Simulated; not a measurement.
# W4SeS7: levels at named points, part 2 of 4

Aim: the gap, band edges and levels at named points of W4SeS7.

DFT PBE+D3(BJ), scalar-relativistic, plane waves, PAW.

### Step 3. A loose first relaxation

File input.yaml:

```yaml
crystal:
  lattice:
    - [3.20120275, 0.0, 0.0]
    - [-3.20120275, 5.54464582, 0.0]
    - [0.0, 0.0, 12.58334416]
  atoms:
    - { symbol: W, position: [0.33333333, 0.33333333, 0.25] }
    - { symbol: W, position: [0.33333333, 0.83333333, 0.25] }
    - { symbol: W, position: [0.66666667, 0.16666667, 0.75] }
    - { symbol: W, position: [0.66666667, 0.66666667, 0.75] }
    - { symbol: Se, position: [0.33333333, 0.33333333, 0.625] }
    - { symbol: S, position: [0.33333333, 0.83333333, 0.625] }
    - { symbol: S, position: [0.66666667, 0.16666667, 0.125] }
    - { symbol: S, position: [0.66666667, 0.66666667, 0.125] }
    - { symbol: S, position: [0.33333333, 0.33333333, 0.875] }
    - { symbol: S, position: [0.33333333, 0.83333333, 0.875] }
    - { symbol: S, position: [0.66666667, 0.16666667, 0.375] }
    - { symbol: S, position: [0.66666667, 0.66666667, 0.375] }
basis:
  ecutwfc: 420
kpoints:
  mp_grid: { grid: [8, 8, 2] }
hamiltonian:
  xc: pbe
  dispersion: d3bj
scf:
  occupations: { method: gaussian, width: 0.1 }
output:
  forces: true
  stress: true
  eigenvalues: true
relax:
  adjacent_minimum: "off"
  f_tol: 0.05
  max_steps: 80
  cell: { stress_tol: 0.5 }
```

On the command line:

```console
dft run input.yaml --threads 4 --pin off --max-ram 10240MiB --backend cpu --events-out ev --progress --plain --runs-dir out
```

The log of the run:

```text
Warning: RAYON_NUM_THREADS=4 ignored (pool sized by the plan → 4); use --threads N
Engine: dft, aarch64-unknown-linux-gnu
Pseudopotentials: kind: paw
Pseudopotential: W, paw, valence charge 14, recommended cutoff 420 eV (normal), W.paw
Pseudopotential: Se, paw, valence charge 16, recommended cutoff 420 eV (normal), Se.paw
Pseudopotential: S, paw, valence charge 6, recommended cutoff 420 eV (normal), S.paw
Functional definition: PBE
  parameter kappa = 0.804
  parameter beta = 0.06672455060314922
  exchange = pbe_x(kappa = kappa, mu = beta*pi^2/3)
  correlation = pbe_c(beta = beta)
Crystal: 12 atoms, lattice volume = 223.349 Å³
Basis set: ecut = 420 eV, 4407 PW (Γ), exchange–correlation on 48×90×180 points (8 copies of the dense FFT grid, shifted against one another)
Bands: 69, of which v1, the nominal top of the filled ones, is band 57 counted from 1 (56 counted from 0)
Symmetry: 2 space group operations
Space group: Pm (ITA 6), of the structure as read, at distance tolerance 6.1e-5 Å
k-points: 50 of 128 (time reversal used)
Non-local potential: W, projectors of the file, l = 0: 3, l = 1: 2, l = 2: 2, l = 3: 1
Non-local potential: Se, projectors of the file, l = 0: 2, l = 1: 2, l = 2: 3, l = 3: 1
Non-local potential: S, projectors of the file, l = 0: 2, l = 1: 2, l = 2: 2
PAW form: soft (Blöchl's): semilocal exchange-correlation on the pseudo side does not see the compensation charge
PAW one-centre angular grid: W, 590 points (default); XC on 64 Gauss nodes
PAW one-centre angular grid: Se, 590 points (default); XC on 64 Gauss nodes
PAW one-centre angular grid: S, 110 points (default); XC on 64 Gauss nodes
Initial density: superposition of atomic densities (neutral atoms: chi_scale 0, normalization atom), corrected by the library's trained network
Initial wavefunctions: pseudopotential atomic-orbital guess
Functional: x = pbe(κ = 0.804, μ = 0.2195149727645171), c = pbe(β = 0.06672455060314922)
SCF iter   1: F=—  HF=-53336.962281 eV  |F-HF|=—  |Δ(HF+E_count)|=         —  Δρ=5.04e-3  dr2=5.55e-2  ethr=1.77e-3  ⟨swp⟩=5.8  Hψ=13875  notcnv=0
preconditioner: auto → Resta (q_TF=auto, 2.439 Å⁻¹)  ε∞=7.5  [insulator: Δε(μ)=1.043 eV  Ē_g=8.278 eV  σ=0.100 eV  W_gap=1.00  n_scr=54 (ndim 8)  ℏωp=21.1 eV  f_vac=0.029  D(μ)=0.00/eV (n_scr^D=0)  ε∞_Penn≈7.5]
SCF iter   2: F=—  HF=-53336.969376 eV  |F-HF|=—  |Δ(HF+E_count)|=   7.10e-3  Δρ=2.72e-3  dr2=5.14e-3  ethr=4.87e-5  ⟨swp⟩=2.2  Hψ=5126  notcnv=0  defer=6
SCF iter   3: F=—  HF=-53336.976274 eV  |F-HF|=—  |Δ(HF+E_count)|=   6.90e-3  Δρ=1.22e-3  dr2=1.30e-3  ethr=4.51e-6  ⟨swp⟩=2.0  Hψ=4571  notcnv=0  defer=6
SCF iter   4: F=—  HF=-53336.978175 eV  |F-HF|=—  |Δ(HF+E_count)|=   1.90e-3  Δρ=2.87e-4  dr2=4.94e-4  ethr=1.14e-6  ⟨swp⟩=2.0  Hψ=4976  notcnv=0  defer=6
SCF iter   5: F=—  HF=-53336.978124 eV  |F-HF|=—  |Δ(HF+E_count)|=   5.11e-5  Δρ=7.43e-5  dr2=2.10e-5  ethr=4.34e-7  ⟨swp⟩=2.0  Hψ=4307  notcnv=0  defer=6
SCF iter   6: F=—  HF=-53336.978156 eV  |F-HF|=—  |Δ(HF+E_count)|=   3.19e-5  Δρ=2.54e-5  dr2=4.15e-6  ethr=1.84e-8  ⟨swp⟩=2.0  Hψ=4623  notcnv=0  defer=6
SCF iter   7: F=—  HF=-53336.978155 eV  |F-HF|=—  |Δ(HF+E_count)|=   2.38e-7  Δρ=1.15e-5  dr2=1.28e-6  ethr=3.64e-9  ⟨swp⟩=2.0  Hψ=4563  notcnv=0  defer=10
SCF iter   8: F=—  HF=-53336.978155 eV  |F-HF|=—  |Δ(HF+E_count)|=   6.79e-8  Δρ=4.48e-6  dr2=1.29e-7  ethr=1.12e-9  ⟨swp⟩=2.0  Hψ=4589  notcnv=0  defer=14
SCF iter   9: F=-53336.978155 eV  HF=-53336.978155 eV  |F-HF|=2.42e-8  |Δ(HF+E_count)|=   2.27e-9  Δρ=2.39e-6  dr2=3.26e-8  ethr=8.77e-11  ⟨swp⟩=9.5  Hψ=13997  notcnv=0
SCF 1 converged in 9 iterations: F = -53336.978155 eV  dr2 = 3.26e-8
relax step   1: F+E_penalty+E_count = -53336.97815517 eV  Δ(F+E_penalty+E_count) = +0.000e0 eV  max|allowed force component| = 2.944e0 eV/Å  Δτ_max = 0.0000 Å  P = -1.370 GPa  Ω = 223.349 Å³  (9 SCF iters, dr2 threshold 1.00e-7 eV, accepted)
Crystal: 12 atoms, lattice volume = 213.306 Å³
Basis set: ecut = 420 eV, 4149 PW (Γ), exchange–correlation on 48×90×180 points (8 copies of the dense FFT grid, shifted against one another)
Initial density: handed on by an earlier stage of this run
Initial wavefunctions: those handed on with the density
iter 1 solved again at ethr=2.01e-4 eV; its pass at ethr=3.10e-3 eV (dr2=2.29e-1 eV) is discarded
SCF iter   1: F=—  HF=-53337.253394 eV  |F-HF|=—  |Δ(HF+E_count)|=         —  Δρ=7.10e-3  dr2=2.31e-1  ethr=2.01e-4  ⟨swp⟩=1.3  Hψ=18981  notcnv=0
preconditioner: auto → Resta (q_TF=auto, 2.458 Å⁻¹)  ε∞=7.6  [insulator: Δε(μ)=0.947 eV  Ē_g=8.390 eV  σ=0.100 eV  W_gap=1.00  n_scr=54 (ndim 8)  ℏωp=21.6 eV  f_vac=0.012  D(μ)=0.00/eV (n_scr^D=0)  ε∞_Penn≈7.6]
SCF iter   2: F=—  HF=-53337.219266 eV  |F-HF|=—  |Δ(HF+E_count)|=   3.41e-2  Δρ=3.75e-3  dr2=3.43e-2  ethr=2.01e-4  ⟨swp⟩=2.1  Hψ=4739  notcnv=0
SCF iter   3: F=—  HF=-53337.212745 eV  |F-HF|=—  |Δ(HF+E_count)|=   6.52e-3  Δρ=1.57e-3  dr2=1.02e-2  ethr=3.01e-5  ⟨swp⟩=2.0  Hψ=4740  notcnv=0
SCF iter   4: F=—  HF=-53337.211555 eV  |F-HF|=—  |Δ(HF+E_count)|=   1.19e-3  Δρ=5.52e-4  dr2=1.39e-3  ethr=8.94e-6  ⟨swp⟩=2.0  Hψ=4731  notcnv=0
SCF iter   5: F=—  HF=-53337.211512 eV  |F-HF|=—  |Δ(HF+E_count)|=   4.31e-5  Δρ=3.09e-4  dr2=5.57e-4  ethr=1.22e-6  ⟨swp⟩=2.0  Hψ=4725  notcnv=0
SCF iter   6: F=—  HF=-53337.211653 eV  |F-HF|=—  |Δ(HF+E_count)|=   1.41e-4  Δρ=9.08e-5  dr2=5.52e-5  ethr=4.89e-7  ⟨swp⟩=2.0  Hψ=4239  notcnv=0
SCF iter   7: F=—  HF=-53337.211665 eV  |F-HF|=—  |Δ(HF+E_count)|=   1.28e-5  Δρ=5.98e-5  dr2=1.83e-5  ethr=4.85e-8  ⟨swp⟩=2.0  Hψ=5959  notcnv=0
SCF iter   8: F=-53337.211665 eV  HF=-53337.211665 eV  |F-HF|=2.12e-7  |Δ(HF+E_count)|=   4.54e-7  Δρ=1.42e-5  dr2=9.88e-7  ethr=1.05e-9  ⟨swp⟩=6.4  Hψ=15605  notcnv=0
SCF 2 converged in 8 iterations: F = -53337.211665 eV  dr2 = 9.88e-7
relax step   2: F+E_penalty+E_count = -53337.21166481 eV  Δ(F+E_penalty+E_count) = -2.335e-1 eV  max|allowed force component| = 9.475e-1 eV/Å  Δτ_max = 0.1986 Å  P = +0.192 GPa  Ω = 213.306 Å³  energy of the carried Pulay correction = +1.752e-3 eV  (8 SCF iters, dr2 threshold 1.20e-6 eV, accepted)
Crystal: 12 atoms, lattice volume = 211.461 Å³
Basis set: ecut = 420 eV, 4153 PW (Γ), exchange–correlation on 48×90×180 points (8 copies of the dense FFT grid, shifted against one another)
iter 1 solved again at ethr=1.46e-4 eV; its pass at ethr=3.10e-3 eV (dr2=1.66e-1 eV) is discarded
SCF iter   1: F=—  HF=-53337.285109 eV  |F-HF|=—  |Δ(HF+E_count)|=         —  Δρ=9.18e-3  dr2=1.69e-1  ethr=1.46e-4  ⟨swp⟩=1.4  Hψ=18988  notcnv=0
preconditioner: auto → Resta (q_TF=auto, 2.461 Å⁻¹)  ε∞=7.7  [insulator: Δε(μ)=0.813 eV  Ē_g=8.390 eV  σ=0.100 eV  W_gap=1.00  n_scr=54 (ndim 8)  ℏωp=21.7 eV  f_vac=0.010  D(μ)=0.00/eV (n_scr^D=0)  ε∞_Penn≈7.7]
SCF iter   2: F=—  HF=-53337.269313 eV  |F-HF|=—  |Δ(HF+E_count)|=   1.58e-2  Δρ=4.65e-3  dr2=2.30e-2  ethr=1.46e-4  ⟨swp⟩=1.8  Hψ=3654  notcnv=0
SCF iter   3: F=—  HF=-53337.267397 eV  |F-HF|=—  |Δ(HF+E_count)|=   1.92e-3  Δρ=1.87e-3  dr2=5.15e-3  ethr=2.02e-5  ⟨swp⟩=2.1  Hψ=4374  notcnv=0
SCF iter   4: F=—  HF=-53337.267403 eV  |F-HF|=—  |Δ(HF+E_count)|=   5.36e-6  Δρ=4.06e-4  dr2=8.56e-4  ethr=4.52e-6  ⟨swp⟩=2.6  Hψ=5501  notcnv=0
SCF iter   5: F=—  HF=-53337.267295 eV  |F-HF|=—  |Δ(HF+E_count)|=   1.08e-4  Δρ=1.81e-4  dr2=1.35e-4  ethr=7.51e-7  ⟨swp⟩=2.0  Hψ=5130  notcnv=0
SCF iter   6: F=—  HF=-53337.267320 eV  |F-HF|=—  |Δ(HF+E_count)|=   2.47e-5  Δρ=6.13e-5  dr2=1.79e-5  ethr=1.18e-7  ⟨swp⟩=2.0  Hψ=4786  notcnv=0
SCF iter   7: F=—  HF=-53337.267324 eV  |F-HF|=—  |Δ(HF+E_count)|=   4.00e-6  Δρ=2.43e-5  dr2=2.90e-6  ethr=1.57e-8  ⟨swp⟩=2.0  Hψ=6098  notcnv=0
SCF iter   8: F=-53337.267325 eV  HF=-53337.267325 eV  |F-HF|=5.80e-8  |Δ(HF+E_count)|=   1.32e-6  Δρ=7.07e-6  dr2=2.61e-7  ethr=1.05e-9  ⟨swp⟩=7.4  Hψ=13429  notcnv=0
SCF 3 converged in 8 iterations: F = -53337.267325 eV  dr2 = 2.61e-7
relax step   3: F+E_penalty+E_count = -53337.26732481 eV  Δ(F+E_penalty+E_count) = -5.566e-2 eV  max|allowed force component| = 2.250e-1 eV/Å  Δτ_max = 0.1126 Å  P = -0.358 GPa  Ω = 211.461 Å³  energy of the carried Pulay correction = +2.082e-3 eV  (8 SCF iters, dr2 threshold 1.20e-6 eV, accepted)
Crystal: 12 atoms, lattice volume = 212.647 Å³
Basis set: ecut = 420 eV, 4137 PW (Γ), exchange–correlation on 48×90×180 points (8 copies of the dense FFT grid, shifted against one another)
iter 1 solved again at ethr=6.73e-5 eV; its pass at ethr=3.10e-3 eV (dr2=7.67e-2 eV) is discarded
SCF iter   1: F=—  HF=-53337.300544 eV  |F-HF|=—  |Δ(HF+E_count)|=         —  Δρ=5.97e-3  dr2=8.03e-2  ethr=6.73e-5  ⟨swp⟩=1.6  Hψ=15895  notcnv=0
preconditioner: auto → Resta (q_TF=auto, 2.459 Å⁻¹)  ε∞=7.6  [insulator: Δε(μ)=0.871 eV  Ē_g=8.391 eV  σ=0.100 eV  W_gap=1.00  n_scr=54 (ndim 8)  ℏωp=21.6 eV  f_vac=0.014  D(μ)=0.00/eV (n_scr^D=0)  ε∞_Penn≈7.6]
SCF iter   2: F=—  HF=-53337.293533 eV  |F-HF|=—  |Δ(HF+E_count)|=   7.01e-3  Δρ=2.93e-3  dr2=8.75e-3  ethr=6.73e-5  ⟨swp⟩=2.0  Hψ=3999  notcnv=0
SCF iter   3: F=—  HF=-53337.292888 eV  |F-HF|=—  |Δ(HF+E_count)|=   6.45e-4  Δρ=1.33e-3  dr2=2.16e-3  ethr=7.67e-6  ⟨swp⟩=1.9  Hψ=4055  notcnv=0
SCF iter   4: F=—  HF=-53337.292939 eV  |F-HF|=—  |Δ(HF+E_count)|=   5.14e-5  Δρ=1.53e-4  dr2=1.06e-4  ethr=1.89e-6  ⟨swp⟩=2.3  Hψ=5362  notcnv=0
SCF iter   5: F=—  HF=-53337.292909 eV  |F-HF|=—  |Δ(HF+E_count)|=   3.01e-5  Δρ=8.94e-5  dr2=4.20e-5  ethr=9.29e-8  ⟨swp⟩=2.0  Hψ=6100  notcnv=0
SCF iter   6: F=—  HF=-53337.292910 eV  |F-HF|=—  |Δ(HF+E_count)|=   1.15e-6  Δρ=3.39e-5  dr2=5.36e-6  ethr=3.68e-8  ⟨swp⟩=2.0  Hψ=6100  notcnv=0
SCF iter   7: F=—  HF=-53337.292913 eV  |F-HF|=—  |Δ(HF+E_count)|=   2.03e-6  Δρ=1.68e-5  dr2=1.31e-6  ethr=1.05e-9  ⟨swp⟩=7.5  Hψ=14786  notcnv=0
SCF iter   8: F=-53337.292913 eV  HF=-53337.292913 eV  |F-HF|=1.93e-8  |Δ(HF+E_count)|=   6.18e-7  Δρ=5.68e-6  dr2=1.70e-7  ethr=1.05e-9  ⟨swp⟩=5.1  Hψ=12306  notcnv=0
SCF 4 converged in 8 iterations: F = -53337.292913 eV  dr2 = 1.70e-7
relax step   4: F+E_penalty+E_count = -53337.29291310 eV  Δ(F+E_penalty+E_count) = -2.559e-2 eV  max|allowed force component| = 4.170e-2 eV/Å  Δτ_max = 0.0755 Å  P = +0.158 GPa  Ω = 212.647 Å³  energy of the carried Pulay correction = +1.869e-3 eV  (8 SCF iters, dr2 threshold 1.20e-6 eV, accepted)
Initial wavefunctions: pseudopotential atomic-orbital guess (no wavefunctions were taken with the density)
iter 1 solved again at ethr=1.62e-7 eV; its pass at ethr=3.10e-3 eV (dr2=1.85e-4 eV) is discarded
SCF iter   1: F=—  HF=-53337.291161 eV  |F-HF|=—  |Δ(HF+E_count)|=         —  Δρ=8.20e-5  dr2=2.15e-6  ethr=1.62e-7  ⟨swp⟩=4.0  Hψ=23432  notcnv=0
preconditioner: auto → Resta (q_TF=auto, 2.459 Å⁻¹)  ε∞=7.6  [insulator: Δε(μ)=0.876 eV  Ē_g=8.395 eV  σ=0.100 eV  W_gap=1.00  n_scr=54 (ndim 8)  ℏωp=21.6 eV  f_vac=0.013  D(μ)=0.00/eV (n_scr^D=0)  ε∞_Penn≈7.6]
SCF iter   2: F=—  HF=-53337.291113 eV  |F-HF|=—  |Δ(HF+E_count)|=   4.79e-5  Δρ=4.29e-5  dr2=5.70e-7  ethr=1.89e-9  ⟨swp⟩=2.5  Hψ=6144  notcnv=0
SCF iter   3: F=—  HF=-53337.291113 eV  |F-HF|=—  |Δ(HF+E_count)|=   3.74e-7  Δρ=5.25e-6  dr2=6.60e-8  ethr=5.00e-10  ⟨swp⟩=2.0  Hψ=6297  notcnv=0
SCF iter   4: F=-53337.291113 eV  HF=-53337.291113 eV  |F-HF|=4.47e-9  |Δ(HF+E_count)|=   1.45e-9  Δρ=1.59e-6  dr2=4.91e-9  ethr=1.05e-11  ⟨swp⟩=6.7  Hψ=13977  notcnv=0
SCF 5 converged in 4 iterations: F = -53337.291113 eV  dr2 = 4.91e-9
relax step   5: F+E_penalty+E_count = -53337.29111328 eV  Δ(F+E_penalty+E_count) = +1.800e-3 eV  max|allowed force component| = 4.180e-2 eV/Å  Δτ_max = 0.0000 Å  P = +0.157 GPa  Ω = 212.647 Å³  stress off target by 1.79e-1 GPa  SCF on the basis re-selected at this cell (its energy is not comparable with the rows above)  (4 SCF iters)
basis re-selected at this cell: Δ(F+E_penalty+E_count) = +1.800e-3 eV, ΔP = -0.001 GPa vs the last step (what re-selecting the basis moved, of the pressure what is left beyond the Pulay correction that the steps carried, after the strain that the cell walked since its last selection, with what the two solves' SCF thresholds leave and, on support functions, any second-order correction that the steps lacked; it is no measure of the basis error at this ecutwfc). This SCF's stress stands 1.79e-1 GPa from its target on what of the cell is left free (relax.cell.stress_tol is 5.00e-1 GPa) and its largest allowed force component is 4.18e-2 eV/Å (relax.f_tol is 5.00e-2 eV/Å): within both
SCF converged after 4 iterations
Free energy (F): -53337.291113 eV
Harris-Foulkes:  -53337.291113 eV  (|F-HF|=4.47e-9)
Internal energy: -53337.291113 eV  (E = F + TS)
E sigma→0 (E₀):  -53337.291113 eV
Fermi energy:    12.709633 eV
--- Per-component energies (eV) ---
  E_band       = -1045.883283
  E_kinetic    = 2681.073420
  E_local      = -9441.621401  (includes V_loc(G=0)·N_el)
  E_nonlocal   = -394.131347
  E_hartree    = 4049.636798
  E_xc         = -1857.762422
  E_vxc        = -1673.700284  (∫ρ·V_xc dr)
  E_paw        = -40363.770728  (= ΣΔE_a)
  E_vpaw       = -316.777022  (= ΣTr[D̂ρ^β])
  E_aug_tail   = -0.000842  (compensation charges beyond the density's cutoff)
  E_ewald      = -8005.426808
  E_disp       = -5.287784  (pairwise vdW)
  E_smearing   = -0.000000  (= −TS)
  E_closure    = 0.000000  (closes the sum)
  Σ components = -53337.291113   (vs F -53337.291113, Δ=0.00e0)
--- Forces (eV/Å), atoms counted from 1 ---
  atom   1  W      0.00000000    -0.00045153    -0.00166142
  atom   2  W      0.00000000    -0.00120656     0.01077328
  atom   3  W      0.00000000    -0.01485731     0.01638248
  atom   4  W      0.00000000     0.01524685     0.00225340
  atom   5  Se     0.00000000    -0.02907951    -0.02845288
  atom   6  S      0.00000000     0.02855812    -0.04179540
  atom   7  S      0.00000000     0.00350580     0.00165050
  atom   8  S      0.00000000    -0.00359106     0.00399617
  atom   9  S      0.00000000     0.00639271     0.02930295
  atom  10  S      0.00000000    -0.00538479    -0.01885716
  atom  11  S      0.00000000    -0.00044964     0.01709045
  atom  12  S      0.00000000     0.00131709     0.00931466
  max |Σ_I F_I| component: 2.96e-6 eV/Å
--- Stress (GPa, compression-positive) ---
        0.178518       0.000000       0.000000
        0.000000       0.130435       0.008872
        0.000000       0.008872       0.160981
  P = ⅓ Tr σ = 0.1566 GPa (1.566 kbar)
--- Band table (eV; the first three rows and the last of 50) ---
  k-point 0: bands = ["-62.3927", "-62.3747", "-62.1729", "-62.1365", "-35.7113", "-35.7074", "-35.6890", "-35.6852", "-35.6755", "-26.8666", "-26.6837", "-26.6355", "-26.6183", "-26.6002", "-26.5173", "-26.5165", "-26.4779", "-26.4066", "-26.3761", "-26.2850", "-26.2779", "-3.4201", "-3.1142", "-1.9524", "-1.4211", "-1.1752", "-0.9622", "-0.9334", "-0.7613", "4.5584", "4.8525", "5.2264", "5.7679", "6.1661", "6.4310", "6.7275", "7.5537", "8.0848", "8.2891", "8.3417", "8.6720", "8.6751", "9.0228", "9.0517", "9.2438", "9.5088", "9.9129", "9.9152", "10.1378", "10.2697", "10.3244", "10.5076", "10.7421", "10.8432", "10.9001", "11.0540", "12.2758", "14.4304", "14.4323", "14.4402", "14.5286", "14.5309", "14.6634", "14.6652", "14.7174", "14.7506", "14.8917", "14.9386", "15.1077"]
  k-point 1: bands = ["-62.3927", "-62.3747", "-62.1729", "-62.1365", "-35.7113", "-35.7074", "-35.6890", "-35.6852", "-35.6755", "-26.8666", "-26.6838", "-26.6355", "-26.6183", "-26.6002", "-26.5173", "-26.5165", "-26.4779", "-26.4066", "-26.3761", "-26.2850", "-26.2779", "-3.3408", "-3.2336", "-1.6899", "-1.6562", "-1.1634", "-1.0178", "-0.8761", "-0.7720", "4.9508", "4.9926", "5.1008", "5.1526", "6.1879", "6.2550", "7.1407", "7.3306", "8.0930", "8.3298", "8.6721", "8.6753", "9.0292", "9.0505", "9.1936", "9.2963", "9.3739", "9.5078", "9.9160", "9.9181", "10.1661", "10.2600", "10.3335", "10.5728", "10.7250", "10.8787", "11.8864", "12.0591", "14.4244", "14.4256", "14.4394", "14.5503", "14.5508", "14.6576", "14.7137", "14.7284", "14.8083", "14.9044", "14.9101", "15.0432"]
  k-point 2: bands = ["-62.3920", "-62.3754", "-62.1726", "-62.1368", "-35.7113", "-35.7074", "-35.6890", "-35.6852", "-35.6755", "-26.8536", "-26.6813", "-26.6226", "-26.6208", "-26.5970", "-26.5302", "-26.5205", "-26.4755", "-26.4091", "-26.3735", "-26.2986", "-26.2805", "-3.3541", "-3.0481", "-1.9226", "-1.4003", "-1.2955", "-1.0683", "-0.9864", "-0.7864", "4.6367", "4.9812", "5.3572", "5.8483", "6.2536", "6.5476", "6.7280", "7.5749", "8.1344", "8.1956", "8.3915", "8.4994", "8.7365", "8.8462", "9.1079", "9.2349", "9.5905", "9.7420", "9.8062", "10.0631", "10.2054", "10.2121", "10.3682", "10.6994", "10.8469", "10.9301", "11.0854", "12.1401", "14.3612", "14.3823", "14.4594", "14.4635", "14.5099", "14.5544", "14.5865", "14.6378", "14.7027", "14.7966", "14.9242", "14.9647"]
  k-point 49: bands = ["-62.3747", "-62.3746", "-62.1615", "-62.1299", "-35.7093", "-35.7056", "-35.6909", "-35.6850", "-35.6743", "-26.8030", "-26.8022", "-26.6661", "-26.6659", "-26.6188", "-26.6180", "-26.6002", "-26.5406", "-26.4419", "-26.4294", "-26.4205", "-26.3947", "-1.2068", "-1.1982", "-1.0918", "-1.0345", "-0.8697", "-0.8293", "-0.7483", "-0.7305", "5.7278", "5.7372", "5.9013", "5.9266", "6.1912", "6.2111", "6.3843", "6.4136", "7.1500", "7.1819", "7.2841", "7.3170", "8.0060", "8.0167", "8.0238", "8.1495", "8.2719", "8.4297", "8.4534", "8.6031", "9.5196", "9.5573", "9.6397", "9.7114", "10.9163", "10.9362", "11.1569", "11.1590", "13.8492", "13.9166", "13.9703", "14.0984", "14.7266", "14.7464", "14.8272", "14.9144", "15.2072", "15.2088", "15.3079", "15.3092"]
--- Relaxed structure (4 steps of the walk, 4 accepted, 1 SCFs on fresh bases) ---
  F+E_penalty+E_count = -53337.29111328 eV   max|allowed force component| = 4.180e-2 eV/Å   (the final SCF, on the basis selected at the relaxed cell)
  cell:  # Å, volume = 212.6473 Å³
    - [3.167841507176127, 0.0, 0.0]
    - [-3.167841507176127, 5.4853166985305375, -0.001361109652177028]
    - [0.0, -0.003088982010548229, 12.237557179511445]
  atoms:
    - { symbol: W, position: [0.33378668606219336, 0.33378668606219336, 0.2477664294455105] }
    - { symbol: W, position: [0.3334351537569662, 0.8334351537569662, 0.24749429661382003] }
    - { symbol: W, position: [0.6640402472438389, 0.1640402472438389, 0.754655016308486] }
    - { symbol: W, position: [0.6686791069186796, 0.6686791069186796, 0.7548917917740756] }
    - { symbol: Se, position: [0.3335747255121276, 0.3335747255121276, 0.612977167640166] }
    - { symbol: S, position: [0.3323763177335879, 0.8323763177335879, 0.6267196401618135] }
    - { symbol: S, position: [0.6670138247814145, 0.16701382478141452, 0.1193838965308833] }
    - { symbol: S, position: [0.6666171915208965, 0.6666171915208965, 0.11928249140466612] }
    - { symbol: S, position: [0.33327700434050495, 0.33327700434050495, 0.8813025531887614] }
    - { symbol: S, position: [0.33300772300072684, 0.8330077230007269, 0.8837737148002552] }
    - { symbol: S, position: [0.6664209412661359, 0.166420941266136, 0.37573866021173713] }
    - { symbol: S, position: [0.6677710778629268, 0.6677710778629268, 0.3760143419198258] }
```

Wall time 90 s (4 threads of Arm Neoverse V2, shared host); peak memory 1 GiB.

Relaxation path:

| step | E - E(step 1) (eV/cell) | largest force component (eV/Å) | pressure (GPa) | volume (Å³) |
| --- | --- | --- | --- | --- |
| 1 | 0.0000 | 2.9445 | -1.37 | 223.35 |
| 2 | -0.2335 | 0.9475 | 0.19 | 213.31 |
| 3 | -0.2892 | 0.2250 | -0.36 | 211.46 |
| 4 | -0.3148 | 0.0417 | 0.16 | 212.65 |
| 5 | -0.3130 | 0.0418 | 0.16 | 212.65 |

Step 1 is the start. Step 5 repeats the geometry before it on a plane-wave basis chosen anew for that cell, so its energy need not be comparable with the rows above.

|  | before | after | change |
| --- | --- | --- | --- |
| a (Å) | 3.201 | 3.168 | -1.0 % |
| b (Å) | 6.402 | 6.334 | -1.1 % |
| c (Å) | 12.583 | 12.238 | -2.7 % |
| α (°) | 90.00 | 90.02 | 0.0 % |
| volume (Å³/atom) | 18.61 | 17.72 | -4.8 % |
| shortest distance (Å) | 2.427 | 2.400 | -1.1 % |
| space group (0.01 Å) | Pm | Pm | same |

Forces and stress were held to the start's 2 operations: a distortion of lower symmetry was not tested.

(Part 2 of 4 ends here.)
